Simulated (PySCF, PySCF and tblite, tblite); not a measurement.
**C7H10O3: conformers and averaged spectra**

Which conformers does C7H10O3 (`CC(=O)OC1=COCCC1`) populate, and what do their averaged NMR parameters look like?

Computed with tblite 0.8.0 (tight binding) and PySCF 2.14.0 (DFT, with response routines of our own); each step states its level. Atoms count from 0 throughout.

### 1 The starting structure

20 atoms, charge 0, multiplicity 1; geometry from: MMFF94s geometry.

Bonds of the start (Å): C0–C1 1.51, C0–H10 1.11, C0–H11 1.12, C0–H12 1.11, C1–O2 1.20, C1–O3 1.34, C4–C5 1.33, C4–C9 1.50, C5–H13 1.08, C5–O6 1.36, C7–C8 1.53, C7–H14 1.09, C7–H15 1.10, C8–C9 1.53, C8–H16 1.09, C8–H17 1.09, C9–H18 1.09, C9–H19 1.09, O3–C4 1.40, O6–C7 1.42.

### 2 GFN2-xTB relaxation, conformer 1

The job: settings as JSON, then the geometry in Å.

```
{"job": {"xc": "GFN2-xTB", "basis": "xTB", "kind": "relax"}, "charge": 0, "multiplicity": 1}
C      3.560500    -0.527800     0.703000
C      2.356600     0.100100     0.047200
O      2.394800     0.871000    -0.873200
O      1.237800    -0.329700     0.647800
C     -0.030100     0.083100     0.236800
C     -0.313600     1.309300    -0.197900
O     -1.546900     1.718400    -0.585600
C     -2.514400     0.694200    -0.717500
C     -2.449600    -0.304900     0.434200
C     -1.079800    -0.978700     0.415800
H      4.452000    -0.340100     0.074500
H      3.697000    -0.063200     1.707400
H      3.387900    -1.619400     0.838700
H      0.414900     2.099200    -0.283600
H     -3.478400     1.206600    -0.751900
H     -2.354400     0.170600    -1.669900
H     -3.248100    -1.039200     0.332800
H     -2.584700     0.232200     1.374600
H     -0.889900    -1.509400     1.350600
H     -1.020300    -1.708900    -0.396900
```

The run is started by

```bash
$ OMP_NUM_THREADS=1 python ens_run.py task.json out
```

This one command runs the whole study; its stages follow in the order run.

Log:

```text
step      E/eV     max force
  0    -878.68419    0.845
  1    -878.70689    0.412
  2    -878.71481    0.259
  3    -878.71571    0.129
  4    -878.71609    0.126
  5    -878.71620    0.063
  6    -878.71625    0.027
  7    -878.71629    0.015
  8    -878.71630    0.016
  9    -878.71631    0.010
 10    -878.71632    0.007
 11    -878.71632    0.004
 12    -878.71632    0.003
```

Gain 0.032 eV; displacement 0.01 Å root mean square.

GFN2-xTB relaxation, conformer 2:

The job: settings as JSON, then the geometry in Å.

```
{"job": {"xc": "GFN2-xTB", "basis": "xTB", "kind": "relax"}, "charge": 0, "multiplicity": 1}
C      3.570400    -0.409100     0.025200
C      2.112200    -0.311000     0.389200
O      1.637200    -0.630300     1.445300
O      1.413500     0.192900    -0.640900
C      0.026700     0.338300    -0.519300
C     -0.515700     1.503100    -0.867400
O     -1.840700     1.782100    -0.840200
C     -2.642700     0.811000    -0.190200
C     -2.232600    -0.610700    -0.561600
C     -0.795400    -0.846100    -0.100300
H      4.122400    -0.872200     0.865800
H      3.676300    -1.019300    -0.901300
H      3.959500     0.613800    -0.181500
H      0.071200     2.336900    -1.221100
H     -2.558100     0.947600     0.896100
H     -3.668000     1.027500    -0.497900
H     -2.296800    -0.723800    -1.645400
H     -2.911700    -1.323400    -0.095300
H     -0.749200    -0.976300     0.984300
H     -0.384500    -1.750300    -0.555900
```

Log:

```text
step      E/eV     max force
  0    -878.67827    0.852
  1    -878.70099    0.412
  2    -878.70893    0.259
  3    -878.70985    0.129
  4    -878.71025    0.101
  5    -878.71032    0.079
  6    -878.71038    0.026
  7    -878.71041    0.016
  8    -878.71043    0.019
  9    -878.71044    0.013
 10    -878.71045    0.004
```

Relaxing gained 0.032 eV and moved the atoms by 0.01 Å on average (rms).

### 3 GFN2-xTB relaxation, conformer 3

The job: settings as JSON, then the geometry in Å.

```
{"job": {"xc": "GFN2-xTB", "basis": "xTB", "kind": "relax"}, "charge": 0, "multiplicity": 1}
C      3.514200    -0.275800     0.842900
C      2.168400    -0.248600     0.145600
O      1.991500    -0.687900    -0.970900
O      1.243100     0.319800     0.985000
C     -0.045200     0.392100     0.449600
C     -0.532100     1.558000    -0.011600
O     -1.779300     1.757300    -0.532600
C     -2.682800     0.667700    -0.323200
C     -2.034400    -0.701400    -0.544700
C     -0.859200    -0.867200     0.406600
H      3.812500     0.746000     1.080000
H      3.441300    -0.882400     1.752800
H      4.246100    -0.714900     0.187500
H      0.047900     2.477100    -0.030600
H     -3.107100     0.748500     0.687300
H     -3.521200     0.796700    -1.017700
H     -1.680100    -0.762200    -1.577900
H     -2.767400    -1.508400    -0.393200
H     -1.213700    -1.084200     1.420700
H     -0.247800    -1.719400     0.083700
```

Log:

```text
step      E/eV     max force
  0    -878.57184    1.503
  1    -878.63416    1.046
  2    -878.65800    0.615
  3    -878.66727    0.277
  4    -878.67441    0.287
  5    -878.67908    0.188
  6    -878.68202    0.104
  7    -878.68338    0.084
  8    -878.68441    0.092
  9    -878.68535    0.095
 10    -878.68616    0.083
 11    -878.68691    0.060
 12    -878.68759    0.060
 13    -878.68817    0.061
 14    -878.68863    0.041
 15    -878.68899    0.040
 16    -878.68899    0.040
 17    -878.68913    0.032
 18    -878.68939    0.066
 19    -878.68951    0.046
 20    -878.68968    0.060
 21    -878.69000    0.058
 22    -878.69014    0.038
 23    -878.69031    0.030
 24    -878.69049    0.043
 25    -878.69067    0.040
 26    -878.69087    0.037
 27    -878.69105    0.030
 28    -878.69122    0.030
 29    -878.69137    0.034
 30    -878.69152    0.032
 31    -878.69164    0.023
 32    -878.69174    0.018
 33    -878.69181    0.016
 34    -878.69186    0.016
 35    -878.69189    0.016
 36    -878.69192    0.013
 37    -878.69195    0.013
 38    -878.69197    0.010
 39    -878.69199    0.009
 40    -878.69200    0.009
 41    -878.69201    0.011
 42    -878.69203    0.012
 43    -878.69205    0.012
 44    -878.69206    0.011
 45    -878.69208    0.015
 46    -878.69211    0.022
 47    -878.69215    0.024
 48    -878.69219    0.018
 49    -878.69223    0.016
 50    -878.69227    0.016
 51    -878.69232    0.020
 52    -878.69239    0.023
 53    -878.69248    0.027
 54    -878.69257    0.027
 55    -878.69268    0.024
 56    -878.69281    0.032
 57    -878.69294    0.033
 58    -878.69305    0.027
 59    -878.69314    0.024
 60    -878.69323    0.028
 61    -878.69334    0.028
 62    -878.69346    0.025
 63    -878.69356    0.018
 64    -878.69359    0.109
 65    -878.69368    0.020
 66    -878.69375    0.015
 67    -878.69379    0.008
 68    -878.69381    0.008
 69    -878.69382    0.007
 70    -878.69383    0.008
 71    -878.69384    0.010
 72    -878.69385    0.009
 73    -878.69386    0.009
 74    -878.69388    0.009
 75    -878.69389    0.010
 76    -878.69390    0.008
 77    -878.69392    0.009
 78    -878.69393    0.010
 79    -878.69395    0.011
 80    -878.69397    0.011
 81    -878.69400    0.011
 82    -878.69402    0.013
 83    -878.69406    0.014
 84    -878.69411    0.013
 85    -878.69415    0.012
 86    -878.69417    0.011
 87    -878.69419    0.012
 88    -878.69421    0.009
 89    -878.69422    0.008
 90    -878.69423    0.005
 91    -878.69424    0.004
 92    -878.69424    0.004
```

Relaxing gained 0.122 eV and moved the atoms by 0.12 Å on average (rms).

### 4 DFT optimisation, start 1: PBE0-D3(BJ)/def2-SVP

The job: settings as JSON, then the geometry in Å.

```
{"job": {"kind": "geom", "xc": "PBE0", "basis": "def2-SVP", "d3": "d3bj", "grid": 1, "maxiter": 40}, "charge": 0, "multiplicity": 1}
C      3.559778    -0.528075     0.704556
C      2.356254     0.099825     0.048430
O      2.394873     0.870577    -0.872160
O      1.237305    -0.329428     0.648404
C      0.020668    -0.420850    -0.028444
C     -0.387318     0.444748    -0.954173
O     -1.574898     0.368063    -1.604131
C     -2.299438    -0.831541    -1.407943
C     -2.281521    -1.278233     0.051036
C     -0.836307    -1.557696     0.455887
H      4.439410    -0.348929     0.094682
H      3.701032    -0.077828     1.684879
H      3.398553    -1.594064     0.838306
H      0.191164     1.295007    -1.277125
H     -3.314320    -0.618543    -1.750839
H     -1.866887    -1.618548    -2.040532
H     -2.901175    -2.165853     0.174264
H     -2.689929    -0.477241     0.669475
H     -0.739666    -1.636172     1.540378
H     -0.490716    -2.501700     0.023842
```

Log:

```text
step      E/eV     max force
  0    -13537.92662   0.8564
  1    -13538.00505   0.5019
  2    -13538.03987   0.2767
  3    -13538.03293   0.8211
  4    -13538.04474   0.2436
  5    -13538.04789   0.2856
  6    -13538.05088   0.1715
  7    -13538.05256   0.1509
  8    -13538.05383   0.1094
  9    -13538.05494   0.2092
 10    -13538.05600   0.0546
 11    -13538.05652   0.0494
 12    -13538.05677   0.0630
 13    -13538.05705   0.0372
 14    -13538.05734   0.0396
 15    -13538.05745   0.0506
 16    -13538.05759   0.0352
 17    -13538.05778   0.0256
 18    -13538.05801   0.0251
 19    -13538.05818   0.0850
 20    -13538.05691   0.2526
 21    -13538.05830   0.0337
 22    -13538.05836   0.0439
 23    -13538.05845   0.0192
```

It took 11 min on 1 thread of Intel Xeon at 2.70GHz, shared host; peak memory 0.82 GiB.

The energy fell by 0.132 eV, and the atoms moved 0.25 Å (root mean square).

### 5 DFT optimisation, start 2: PBE0-D3(BJ)/def2-SVP

The job: settings as JSON, then the geometry in Å.

```
{"job": {"kind": "geom", "xc": "PBE0", "basis": "def2-SVP", "d3": "d3bj", "grid": 1, "maxiter": 40}, "charge": 0, "multiplicity": 1}
C      3.570288    -0.408992     0.023571
C      2.112161    -0.310611     0.388246
O      1.638095    -0.629741     1.444872
O      1.412806     0.192740    -0.641415
C      0.220694     0.880313    -0.386559
C      0.040117     2.062310    -0.971757
O     -1.071564     2.826398    -0.852097
C     -1.987877     2.396708     0.140124
C     -2.174796     0.882577     0.129014
C     -0.836921     0.218043     0.448017
H      4.119812    -0.861482     0.842790
H      3.681633    -1.004445    -0.878930
H      3.957745     0.586859    -0.177470
H      0.779674     2.512681    -1.615887
H     -1.622674     2.716198     1.125135
H     -2.921272     2.919172    -0.080444
H     -2.513034     0.577164    -0.862848
H     -2.932299     0.600089     0.859100
H     -0.596729     0.312360     1.510434
H     -0.867145    -0.848767     0.213298
```

Log:

```text
step      E/eV     max force
  0    -13537.93145   1.1901
  1    -13538.01972   0.5536
  2    -13538.04667   0.8110
  3    -13538.04424   0.8589
  4    -13538.06054   0.6585
  5    -13538.07046   0.4488
  6    -13538.07351   0.4011
  7    -13538.07855   0.9460
  8    -13538.07120   0.8096
  9    -13538.08664   0.1549
 10    -13538.08989   0.1607
 11    -13538.09114   0.2874
 12    -13538.09373   0.1911
 13    -13538.09466   0.0967
 14    -13538.09577   0.0729
 15    -13538.09624   0.3219
 16    -13538.09783   0.1251
 17    -13538.09877   0.0540
 18    -13538.09809   0.2035
 19    -13538.09940   0.0544
 20    -13538.09955   0.0492
 21    -13538.09898   0.1306
 22    -13538.09954   0.0576
 23    -13538.09957   0.0921
 24    -13538.09950   0.0210
```

Wall time 9.9 min (1 thread of Intel Xeon at 2.70GHz, shared host); peak memory 0.83 GiB.

The energy fell by 0.168 eV, and the atoms moved 0.33 Å (root mean square).

### 6 DFT optimisation, start 3: PBE0-D3(BJ)/def2-SVP

The job: settings as JSON, then the geometry in Å.

```
{"job": {"kind": "geom", "xc": "PBE0", "basis": "def2-SVP", "d3": "d3bj", "grid": 1, "maxiter": 40}, "charge": 0, "multiplicity": 1}
C      3.513619    -0.259844     0.881511
C      2.185545    -0.335292     0.175386
O      1.967602    -0.956697    -0.828881
O      1.265024     0.386162     0.836245
C     -0.079022    -0.008138     0.772897
C     -0.957212     0.803284     0.189090
O     -2.293634     0.596511     0.137635
C     -2.764423    -0.488061     0.919254
C     -1.846613    -1.703202     0.827948
C     -0.467993    -1.330027     1.369990
H      3.739606     0.772252     1.134121
H      3.456651    -0.832324     1.805017
H      4.288126    -0.675314     0.244440
H     -0.669342     1.726242    -0.291164
H     -2.846244    -0.162627     1.965364
H     -3.763726    -0.709743     0.538126
H     -1.755628    -1.999322    -0.218224
H     -2.275357    -2.532117     1.390216
H     -0.482039    -1.262841     2.462645
H      0.266662    -2.086427     1.088901
```

Log:

```text
step      E/eV     max force
  0    -13537.93170   1.0777
  1    -13538.03446   0.3398
  2    -13538.05499   0.2584
  3    -13538.05845   0.8791
  4    -13538.06608   0.3819
  5    -13538.06707   0.4994
  6    -13538.07598   0.2132
  7    -13538.07531   0.6826
  8    -13538.08081   0.0943
  9    -13538.08167   0.1388
 10    -13538.08246   0.1032
 11    -13538.08319   0.1462
 12    -13538.08360   0.0898
 13    -13538.08380   0.0513
 14    -13538.08379   0.0640
 15    -13538.08408   0.0306
 16    -13538.08422   0.0511
 17    -13538.08436   0.0598
 18    -13538.08443   0.0314
 19    -13538.08443   0.0283
 20    -13538.08435   0.0253
 21    -13538.08426   0.0503
 22    -13538.08440   0.0124
```

Run time: 8.9 min. Hardware: 1 thread of Intel Xeon at 2.70GHz, shared host; peak memory 0.82 GiB.

Relaxing gained 0.153 eV and moved the atoms by 0.29 Å on average (rms).

### 7 Shieldings, conformer 1: WP04/pcSseg-1 in chloroform

The job: settings as JSON, then the geometry in Å.

```
{"job": {"xc": "WP04", "basis": "pcSseg-1", "solvent": "chloroform", "kind": "nmr", "pop": true}, "charge": 0, "multiplicity": 1}
C      3.608560    -0.416850     0.786702
C      2.407210     0.011782    -0.005019
O      2.398696     0.875853    -0.839580
O      1.332768    -0.706685     0.365586
C      0.063819    -0.584155    -0.172458
C     -0.330958     0.331628    -1.076022
O     -1.583595     0.375917    -1.585368
C     -2.388868    -0.759153    -1.356138
C     -2.306468    -1.223105     0.084985
C     -0.867267    -1.595022     0.417606
H      4.491489     0.123494     0.428350
H      3.445872    -0.199165     1.853362
H      3.759805    -1.501711     0.694921
H      0.320190     1.108645    -1.467882
H     -3.411077    -0.469944    -1.637050
H     -2.063316    -1.573069    -2.033174
H     -2.986923    -2.072205     0.248249
H     -2.644358    -0.402151     0.738423
H     -0.709339    -1.625167     1.508277
H     -0.619377    -2.605418     0.045020
```

Log:

```text
coarse grid: 17064 points
cycle   1  E = -509.0278851791  dE =  1.610e+00  |g| = 1.434e+00  |ddm| = 4.152e+00
cycle   2  E = -508.2060325570  dE =  8.219e-01  |g| = 2.492e+00  |ddm| = 2.620e+00
cycle   3  E = -509.3361933726  dE = -1.130e+00  |g| = 4.983e-01  |ddm| = 2.017e+00
cycle   4  E = -509.3821888962  dE = -4.600e-02  |g| = 1.861e-01  |ddm| = 4.389e-01
cycle   5  E = -509.3875040597  dE = -5.315e-03  |g| = 6.418e-02  |ddm| = 1.352e-01
cycle   6  E = -509.3883670935  dE = -8.630e-04  |g| = 1.297e-02  |ddm| = 4.966e-02
cycle   7  E = -509.3883995024  dE = -3.241e-05  |g| = 5.394e-03  |ddm| = 1.284e-02
cycle   8  E = -509.3884054881  dE = -5.986e-06  |g| = 1.687e-03  |ddm| = 4.991e-03
final grid: 165800 points
cycle   9  E = -509.5231363668  dE = -7.546e-05  |g| = 1.464e-02  |ddm| = 4.278e-02
cycle  10  E = -509.5230530879  dE =  8.328e-05  |g| = 2.548e-02  |ddm| = 2.519e-02
cycle  11  E = -509.5231768391  dE = -1.238e-04  |g| = 3.149e-03  |ddm| = 1.730e-02
cycle  12  E = -509.5231789068  dE = -2.068e-06  |g| = 7.080e-04  |ddm| = 2.638e-03
cycle  13  E = -509.5231789852  dE = -7.838e-08  |g| = 3.210e-04  |ddm| = 6.503e-04
cycle  14  E = -509.5231790042  dE = -1.898e-08  |g| = 8.434e-05  |ddm| = 2.394e-04
cycle  15  E = -509.5231790054  dE = -1.161e-09  |g| = 3.544e-05  |ddm| = 8.017e-05
cycle  16  E = -509.5231790056  dE = -2.294e-10  |g| = 7.924e-06  |ddm| = 2.593e-05
converged SCF energy = -509.5231790056

GIAO shielding tensors (ppm)
atom      isotropic    diamagn.    paramagn.     s11        s22        s33       span
  0 C      147.296     248.321    -101.025    125.390    138.545    177.953     52.563
  1 C       -3.068     251.439    -254.507   -105.829     42.875     53.751    159.581
  2 O     -110.190     409.303    -519.493   -390.920   -198.635    258.984    649.904
  3 O       84.156     409.283    -325.127   -102.009    158.607    195.869    297.878
  4 C       29.379     262.069    -232.690    -47.597     48.192     87.543    135.140
  5 C       28.277     257.936    -229.659    -53.851     37.159    101.523    155.374
  6 O      231.297     400.991    -169.694    185.094    210.435    298.361    113.266
  7 C      105.548     245.963    -140.415     81.075     92.741    142.827     61.752
  8 C      147.245     251.167    -103.922    140.379    148.187    153.170     12.791
  9 C      144.875     250.741    -105.866    139.036    144.129    151.460     12.424
 10 H       29.753      24.858       4.895     25.958     28.387     34.914      8.956
 11 H       29.164      28.841       0.324     25.836     28.343     33.314      7.478
 12 H       29.227      27.494       1.733     25.657     28.769     33.255      7.598
 13 H       23.619      35.126     -11.507     18.241     23.809     28.808     10.567
 14 H       27.686      26.713       0.973     23.408     27.100     32.550      9.141
 15 H       28.093      29.184      -1.091     23.956     27.207     33.117      9.162
 16 H       29.933      26.904       3.029     25.625     27.935     36.240     10.615
 17 H       29.763      32.324      -2.561     26.174     28.098     35.017      8.844
 18 H       29.496      32.530      -3.034     25.139     28.794     34.554      9.415
 19 H       29.282      30.543      -1.261     25.458     27.764     34.624      9.166
```

Run time: 86 s. Hardware: 1 thread of Intel Xeon at 2.70GHz, shared host; peak memory 1.2 GiB.

This run: HOMO -7.38 eV, LUMO -2.42 eV; dipole 4.15 D.

### 8 Single-point energy, conformer 1: PBE0/def2-SVPD in chloroform

The job, as its differences from that of step 7:

```diff
@@ -1,2 +1,2 @@
-{"job": {"xc": "WP04", "basis": "pcSseg-1", "solvent": "chloroform", "kind": "nmr", "pop": true}, "charge": 0, "multiplicity": 1}
+{"job": {"xc": "PBE0", "basis": "def2-SVPD", "solvent": "chloroform", "kind": "sp"}, "charge": 0, "multiplicity": 1}
 C      3.608560    -0.416850     0.786702
```

Log:

```text
coarse grid: 17064 points
cycle   1  E = -497.2833929341  dE =  1.659e+00  |g| = 9.137e-01  |ddm| = 7.497e+00
cycle   2  E = -496.9880627032  dE =  2.953e-01  |g| = 1.554e+00  |ddm| = 3.588e+00
cycle   3  E = -497.4358827710  dE = -4.478e-01  |g| = 2.284e-01  |ddm| = 2.473e+00
cycle   4  E = -497.4452557748  dE = -9.373e-03  |g| = 8.427e-02  |ddm| = 3.502e-01
cycle   5  E = -497.4464708185  dE = -1.215e-03  |g| = 2.165e-02  |ddm| = 1.065e-01
cycle   6  E = -497.4465717490  dE = -1.009e-04  |g| = 5.110e-03  |ddm| = 4.127e-02
cycle   7  E = -497.4465771954  dE = -5.446e-06  |g| = 1.566e-03  |ddm| = 1.172e-02
final grid: 165800 points
cycle   8  E = -497.5361171738  dE = -3.734e-05  |g| = 1.447e-02  |ddm| = 2.176e-01
cycle   9  E = -497.5360647936  dE =  5.238e-05  |g| = 2.218e-02  |ddm| = 5.237e-02
cycle  10  E = -497.5361575827  dE = -9.279e-05  |g| = 1.834e-03  |ddm| = 3.071e-02
cycle  11  E = -497.5361582371  dE = -6.544e-07  |g| = 4.396e-04  |ddm| = 2.808e-03
cycle  12  E = -497.5361582696  dE = -3.246e-08  |g| = 1.712e-04  |ddm| = 8.227e-04
cycle  13  E = -497.5361582756  dE = -6.049e-09  |g| = 3.003e-05  |ddm| = 3.403e-04
cycle  14  E = -497.5361582758  dE = -1.849e-10  |g| = 9.927e-06  |ddm| = 1.031e-04
converged SCF energy = -497.5361582758
```

It took 62 s on 1 thread of Intel Xeon at 2.70GHz, shared host; peak memory 1.1 GiB.

This run: HOMO -6.19 eV, LUMO -0.17 eV; dipole 4.25 D.

(Continued in part 2 of 3.)
